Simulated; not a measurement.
# Zr: a trial structure relaxed, part 4 of 4

Aim: relax Zr from this start, trigonal selenium type (P3_121, No. 152), and see where it ends.

DFT r2SCAN, scalar-relativistic, plane waves, PAW. The steps go on from the part before.

### 5 Relaxing cell and atoms

input.yaml reads:

```yaml
crystal:
  lattice:
    - [-1.7825985097, 1.7825985097, 1.7825985097]
    - [1.7825985097, -1.7825985097, 1.7825985097]
    - [1.7825985097, 1.7825985097, -1.7825985097]
  atoms:
    - { symbol: Zr, position: [0.0, 0.0, 0.0] }
basis:
  ecutwfc: 500
kpoints:
  mp_grid: { grid: [22, 22, 22] }
hamiltonian:
  xc: r2scan
scf:
  occupations: { method: gaussian, width: 0.1 }
output:
  forces: true
  stress: true
  eigenvalues: true
relax:
  adjacent_minimum: "off"
  f_tol: 0.01
  max_steps: 80
  cell: { stress_tol: 0.05 }
```

What it wrote:

```text
Warning: RAYON_NUM_THREADS=1 ignored (pool sized by the plan → 1); use --threads N
Engine: dft, x86_64-unknown-linux-gnu
Pseudopotentials: kind: paw
Pseudopotential: Zr, paw, valence charge 12, recommended cutoff 500 eV (meta_gga), Zr.paw
Functional definition: r2SCAN
  parameter k0 = 0.174
  parameter k1 = 0.065
  parameter a1 = 4.9479
  exchange = r2scan_x(k0 = k0, k1 = k1, a1 = a1)
  correlation = r2scan_c
Crystal: 1 atoms, lattice volume = 22.658 Å³
Basis set: ecut = 500 eV, 603 PW (Γ), exchange–correlation on 96×96×96 points (64 copies of the dense FFT grid, shifted against one another)
Bands: 10, of which v1, the nominal top of the filled ones, is band 6 counted from 1 (5 counted from 0)
Symmetry: 48 space group operations
Space group: Im-3m (ITA 229), of the structure as read, at distance tolerance 2.8e-5 Å
k-points: 328 of 10648
Non-local potential: Zr, projectors of the file, l = 0: 3, l = 1: 2, l = 2: 2, l = 3: 2
PAW form: soft (Blöchl's): semilocal exchange-correlation on the pseudo side does not see the compensation charge
PAW frozen core: Zr, regenerated for the run's functional (the file was generated under x = pbe(κ = 0.804, μ = 0.2195149727645171), c = pbe(β = 0.06672455060314922))
PAW one-centre angular grid: Zr, 590 points (default); XC on 160 Gauss nodes
Initial density: superposition of atomic densities (neutral atoms: chi_scale 0, normalization atom), corrected by the library's trained network
Initial wavefunctions: pseudopotential atomic-orbital guess
Functional: x = r2scan, c = r2scan; τ floored in thin density (d = 2e-4 eV/Å³)
SCF iter   1: F=—  HF=-4194.879002 eV  |F-HF|=—  |Δ(HF+E_count)|=         —  Δρ=6.44e-3  dr2=5.74e-3  dr2_τ=4.04e-3  ethr=1.77e-3  ⟨swp⟩=5.0  Hψ=18714  notcnv=0
preconditioner: auto → none  [metal: Δε(μ)=0.006 eV  Ē_g=5.401 eV  σ=0.100 eV  W_gap=0.03  n_scr=0 (ndim 8)  ℏωp=15.6 eV  f_vac=0.000  D(μ)=1.80/eV (n_scr^D=18)]
SCF iter   2: F=—  HF=-4194.906648 eV  |F-HF|=—  |Δ(HF+E_count)|=   2.76e-2  Δρ=2.95e-3  dr2=6.99e-4  dr2_τ=2.80e-4  ethr=4.78e-5  ⟨swp⟩=2.0  Hψ=8865  notcnv=0  defer=33
SCF iter   3: F=—  HF=-4194.907387 eV  |F-HF|=—  |Δ(HF+E_count)|=   7.38e-4  Δρ=8.56e-4  dr2=5.32e-5  dr2_τ=1.27e-5  ethr=5.82e-6  ⟨swp⟩=2.5  Hψ=5193  notcnv=0  defer=33
SCF iter   4: F=—  HF=-4194.907467 eV  |F-HF|=—  |Δ(HF+E_count)|=   8.02e-5  Δρ=1.21e-4  dr2=2.37e-6  dr2_τ=8.25e-8  ethr=4.43e-7  ⟨swp⟩=2.7  Hψ=4999  notcnv=0  defer=33
SCF iter   5: F=—  HF=-4194.907468 eV  |F-HF|=—  |Δ(HF+E_count)|=   1.35e-6  Δρ=6.48e-5  dr2=6.77e-7  dr2_τ=1.79e-8  ethr=1.98e-8  ⟨swp⟩=1.4  Hψ=3797  notcnv=0  defer=33
SCF iter   6: F=-4194.907469 eV  HF=-4194.907469 eV  |F-HF|=6.39e-9  |Δ(HF+E_count)|=   5.73e-7  Δρ=1.26e-5  dr2=2.15e-8  dr2_τ=2.08e-9  ethr=8.33e-10  ⟨swp⟩=3.3  Hψ=13719  notcnv=0
SCF 1 converged in 6 iterations: F = -4194.907469 eV  dr2 = 2.15e-8
relax step   1: F+E_penalty+E_count = -4194.90746875 eV  Δ(F+E_penalty+E_count) = +0.000e0 eV  max|allowed force component| = 0.000e0 eV/Å  Δτ_max = 0.0000 Å  P = +1.150 GPa  Ω = 22.658 Å³  (6 SCF iters, dr2 threshold 1.00e-7 eV, accepted)
Crystal: 1 atoms, lattice volume = 23.198 Å³
Initial density: handed on by an earlier stage of this run
Initial wavefunctions: those handed on with the density
iter 1 solved again at ethr=1.04e-6 eV; its pass at ethr=3.10e-3 eV (dr2=1.25e-4 eV) is discarded
SCF iter   1: F=—  HF=-4194.896975 eV  |F-HF|=—  |Δ(HF+E_count)|=         —  Δρ=1.01e-3  dr2=1.24e-4  dr2_τ=4.62e-3  ethr=1.04e-6  ⟨swp⟩=1.4  Hψ=23261  notcnv=0
preconditioner: auto → none  [metal: Δε(μ)=0.006 eV  Ē_g=5.232 eV  σ=0.100 eV  W_gap=0.03  n_scr=0 (ndim 8)  ℏωp=15.4 eV  f_vac=0.000  D(μ)=1.77/eV (n_scr^D=18)]
SCF iter   2: F=—  HF=-4194.907459 eV  |F-HF|=—  |Δ(HF+E_count)|=   1.05e-2  Δρ=2.54e-4  dr2=6.58e-6  dr2_τ=5.16e-6  ethr=1.03e-6  ⟨swp⟩=2.0  Hψ=5332  notcnv=0
SCF iter   3: F=—  HF=-4194.907473 eV  |F-HF|=—  |Δ(HF+E_count)|=   1.35e-5  Δρ=1.56e-4  dr2=2.40e-6  dr2_τ=2.51e-7  ethr=5.49e-8  ⟨swp⟩=2.3  Hψ=5084  notcnv=0
SCF iter   4: F=-4194.907478 eV  HF=-4194.907478 eV  |F-HF|=1.74e-8  |Δ(HF+E_count)|=   5.02e-6  Δρ=7.16e-6  dr2=5.17e-9  dr2_τ=5.43e-9  ethr=8.33e-10  ⟨swp⟩=3.8  Hψ=17090  notcnv=0
SCF 2 converged in 4 iterations: F = -4194.907478 eV  dr2 = 5.17e-9
relax step   2: F+E_penalty+E_count = -4194.90747798 eV  Δ(F+E_penalty+E_count) = -9.227e-6 eV  max|allowed force component| = 0.000e0 eV/Å  Δτ_max = 0.0000 Å  P = -0.924 GPa  Ω = 23.198 Å³  energy of the carried Pulay correction = -3.238e-4 eV  (4 SCF iters, dr2 threshold 1.00e-7 eV, accepted)
Crystal: 1 atoms, lattice volume = 22.954 Å³
iter 1 solved again at ethr=3.33e-7 eV; its pass at ethr=3.10e-3 eV (dr2=4.00e-5 eV) is discarded
SCF iter   1: F=—  HF=-4194.906210 eV  |F-HF|=—  |Δ(HF+E_count)|=         —  Δρ=4.49e-4  dr2=2.51e-5  dr2_τ=9.15e-4  ethr=3.33e-7  ⟨swp⟩=2.0  Hψ=23190  notcnv=0
preconditioner: auto → none  [metal: Δε(μ)=0.011 eV  Ē_g=5.299 eV  σ=0.100 eV  W_gap=0.06  n_scr=0 (ndim 8)  ℏωp=15.5 eV  f_vac=0.000  D(μ)=1.77/eV (n_scr^D=18)]
SCF iter   2: F=—  HF=-4194.908333 eV  |F-HF|=—  |Δ(HF+E_count)|=   2.12e-3  Δρ=1.17e-4  dr2=1.30e-6  dr2_τ=1.05e-6  ethr=2.10e-7  ⟨swp⟩=2.0  Hψ=5332  notcnv=0
SCF iter   3: F=—  HF=-4194.908336 eV  |F-HF|=—  |Δ(HF+E_count)|=   3.47e-6  Δρ=7.15e-5  dr2=4.86e-7  dr2_τ=5.50e-8  ethr=8.33e-10  ⟨swp⟩=6.9  Hψ=17065  notcnv=0
SCF iter   4: F=-4194.908337 eV  HF=-4194.908337 eV  |F-HF|=2.53e-9  |Δ(HF+E_count)|=   1.06e-6  Δρ=5.97e-6  dr2=8.99e-9  dr2_τ=2.17e-9  ethr=8.33e-10  ⟨swp⟩=3.0  Hψ=13499  notcnv=0
SCF 3 converged in 4 iterations: F = -4194.908337 eV  dr2 = 8.99e-9
relax step   3: F+E_penalty+E_count = -4194.90833735 eV  Δ(F+E_penalty+E_count) = -8.594e-4 eV  max|allowed force component| = 0.000e0 eV/Å  Δτ_max = 0.0000 Å  P = -0.009 GPa  Ω = 22.954 Å³  energy of the carried Pulay correction = -1.786e-4 eV  (4 SCF iters, dr2 threshold 1.00e-7 eV, accepted)
Initial wavefunctions: pseudopotential atomic-orbital guess (no wavefunctions were taken with the density)
iter 1 solved again at ethr=2.33e-8 eV; its pass at ethr=3.10e-3 eV (dr2=2.79e-6 eV) is discarded
SCF iter   1: F=—  HF=-4194.908516 eV  |F-HF|=—  |Δ(HF+E_count)|=         —  Δρ=5.32e-5  dr2=5.27e-8  dr2_τ=4.48e-7  ethr=2.33e-8  ⟨swp⟩=3.0  Hψ=28915  notcnv=0
preconditioner: auto → none  [metal: Δε(μ)=0.007 eV  Ē_g=5.295 eV  σ=0.100 eV  W_gap=0.04  n_scr=0 (ndim 8)  ℏωp=15.5 eV  f_vac=0.000  D(μ)=1.77/eV (n_scr^D=18)]
SCF iter   2: F=—  HF=-4194.908517 eV  |F-HF|=—  |Δ(HF+E_count)|=   7.89e-7  Δρ=2.68e-5  dr2=1.28e-8  dr2_τ=4.57e-8  ethr=4.39e-10  ⟨swp⟩=2.8  Hψ=5328  notcnv=0
SCF iter   3: F=—  HF=-4194.908517 eV  |F-HF|=—  |Δ(HF+E_count)|=   2.59e-7  Δρ=1.47e-6  dr2=7.22e-11  dr2_τ=1.27e-10  ethr=1.06e-10  ⟨swp⟩=2.6  Hψ=5030  notcnv=0
SCF iter   4: F=-4194.908517 eV  HF=-4194.908517 eV  |F-HF|=8.19e-12  |Δ(HF+E_count)|=  5.20e-10  Δρ=1.66e-7  dr2=1.63e-12  dr2_τ=1.69e-12  ethr=1.00e-12  ⟨swp⟩=6.0  Hψ=13333  notcnv=0
SCF 4 converged in 4 iterations: F = -4194.908517 eV  dr2 = 1.63e-12
relax step   4: F+E_penalty+E_count = -4194.90851728 eV  Δ(F+E_penalty+E_count) = -1.799e-4 eV  max|allowed force component| = 0.000e0 eV/Å  Δτ_max = 0.0000 Å  P = -0.006 GPa  Ω = 22.954 Å³  stress off target by 5.79e-3 GPa  SCF on the basis re-selected at this cell (its energy is not comparable with the rows above)  (4 SCF iters)
basis re-selected at this cell: Δ(F+E_penalty+E_count) = -1.799e-4 eV, ΔP = +0.003 GPa vs the last step (what re-selecting the basis moved, of the pressure what is left beyond the Pulay correction that the steps carried, after the strain that the cell walked since its last selection, with what the two solves' SCF thresholds leave and, on support functions, any second-order correction that the steps lacked; it is no measure of the basis error at this ecutwfc). This SCF's stress stands 5.79e-3 GPa from its target on what of the cell is left free (relax.cell.stress_tol is 5.00e-2 GPa) and its largest allowed force component is 0.00e0 eV/Å (relax.f_tol is 1.00e-2 eV/Å): within both
SCF converged after 4 iterations
Free energy (F): -4194.908517 eV
Harris-Foulkes:  -4194.908517 eV  (|F-HF|=8.19e-12)
Internal energy: -4194.899674 eV  (E = F + TS)
E sigma→0 (E₀):  -4194.904096 eV
Entropy (-TS):   -0.008843 eV (-8.843 meV/atom)
Fermi energy:    13.972720 eV
--- Per-component energies (eV) ---
  E_band       = -102.896101
  E_kinetic    = 332.276282
  E_local      = -618.303797  (includes V_loc(G=0)·N_el)
  E_nonlocal   = 80.402429
  E_hartree    = 190.992743
  E_xc         = -155.189583
  E_vxc        = -210.505218  (∫ρ·V_xc dr)
  E_paw        = -2971.180097  (= ΣΔE_a)
  E_vpaw       = -81.255646  (= ΣTr[D̂ρ^β])
  E_aug_tail   = 0.000008  (compensation charges beyond the density's cutoff)
  E_vtau       = 12.504374  (kinetic-family band-sum trace: ∫τ·v_τ [+ j·A + Jᵃ·Aᵃ] dr)
  E_ewald      = -1053.732917
  E_core_change = -0.164742  (= ΣΔE_core)
  E_smearing   = -0.008843  (= −TS)
  E_closure    = 0.000000  (closes the sum)
  Σ components = -4194.908517   (vs F -4194.908517, Δ=0.00e0)
--- Forces (eV/Å), atoms counted from 1 ---
  atom   1  Zr    -0.00000000     0.00000000    -0.00000000
  max |Σ_I F_I| component: 3.80e-32 eV/Å
--- Stress (GPa, compression-positive) ---
       -0.005787      -0.000000      -0.000000
       -0.000000      -0.005787      -0.000000
       -0.000000      -0.000000      -0.005787
  P = ⅓ Tr σ = -0.0058 GPa (-0.058 kbar)
--- Band table (eV; the first three rows and the last of 328) ---
  k-point 0: bands = ["-36.1917", "-12.9713", "-12.9713", "-12.9713", "8.2500", "15.2915", "15.2915", "15.2915", "17.8543", "17.8543"]
  k-point 1: bands = ["-36.1883", "-12.9945", "-12.9782", "-12.9715", "8.3255", "15.2387", "15.2738", "15.3630", "17.7680", "17.8526"]
  k-point 2: bands = ["-36.1782", "-13.0617", "-12.9982", "-12.9721", "8.5470", "15.0893", "15.2062", "15.5760", "17.5658", "17.8511"]
  k-point 327: bands = ["-35.8976", "-13.6888", "-13.6888", "-13.6888", "11.1976", "11.1976", "19.9751", "19.9751", "19.9751", "21.8828"]
--- Relaxed structure (3 steps of the walk, 3 accepted, 1 SCFs on fresh bases) ---
  F+E_penalty+E_count = -4194.90851728 eV   max|allowed force component| = 0.000e0 eV/Å   (the final SCF, on the basis selected at the relaxed cell)
  cell:  # Å, volume = 22.9541 Å³
    - [-1.7903323924293995, 1.7903323924293995, 1.7903323924293995]
    - [1.7903323924293995, -1.7903323924293995, 1.7903323924293995]
    - [1.7903323924293995, 1.7903323924293995, -1.7903323924293995]
  atoms:
    - { symbol: Zr, position: [0.0, 0.0, 0.0] }
```

Run time: 25 s. Hardware: 1 thread of an x86-64 CPU, shared host; peak memory 0.52 GiB.

Step by step:

```csv
step,energy from step 1 (eV/cell),largest force component (eV/Å),pressure (GPa),volume (Å³)
1,0.0000,0.0000,1.15,22.66
2,0.0000,0.0000,-0.92,23.20
3,-0.0009,0.0000,-0.01,22.95
4,-0.0010,0.0000,-0.01,22.95
```

Step 1 is the start. Step 4 repeats the geometry before it on a plane-wave basis chosen anew for that cell, so its energy need not be comparable with the rows above.

Lengths and angles in the start's conventional setting:

|  | before | after | change |
| --- | --- | --- | --- |
| a (Å) | 3.565 | 3.581 | +0.4 % |
| b (Å) | 3.565 | 3.581 | +0.4 % |
| c (Å) | 3.565 | 3.581 | +0.4 % |
| volume (Å³/atom) | 22.66 | 22.95 | +1.3 % |
| shortest distance (Å) | 3.088 | 3.101 | +0.4 % |
| space group (0.01 Å) | Im-3m | Im-3m | same |

The run keeps the 48 symmetry operations of the start, so it could not have lowered the symmetry.

### 6 Results

The summary covers parts 1 to 4. Changes of volume or cell count from the first structure of part 1.

| quantity | value |
| --- | --- |
| cell (conventional) | a = 3.581 Å, b = 3.581 Å, c = 3.581 Å, α = 90.00°, β = 90.00°, γ = 90.00° |
| space group | Im-3m (No. 229) |
| volume | 22.95 Å³/atom |
| gap on the mesh | none (metal) |

In words: The structure ended in another space group than at the start: P3_121 to Im-3m.
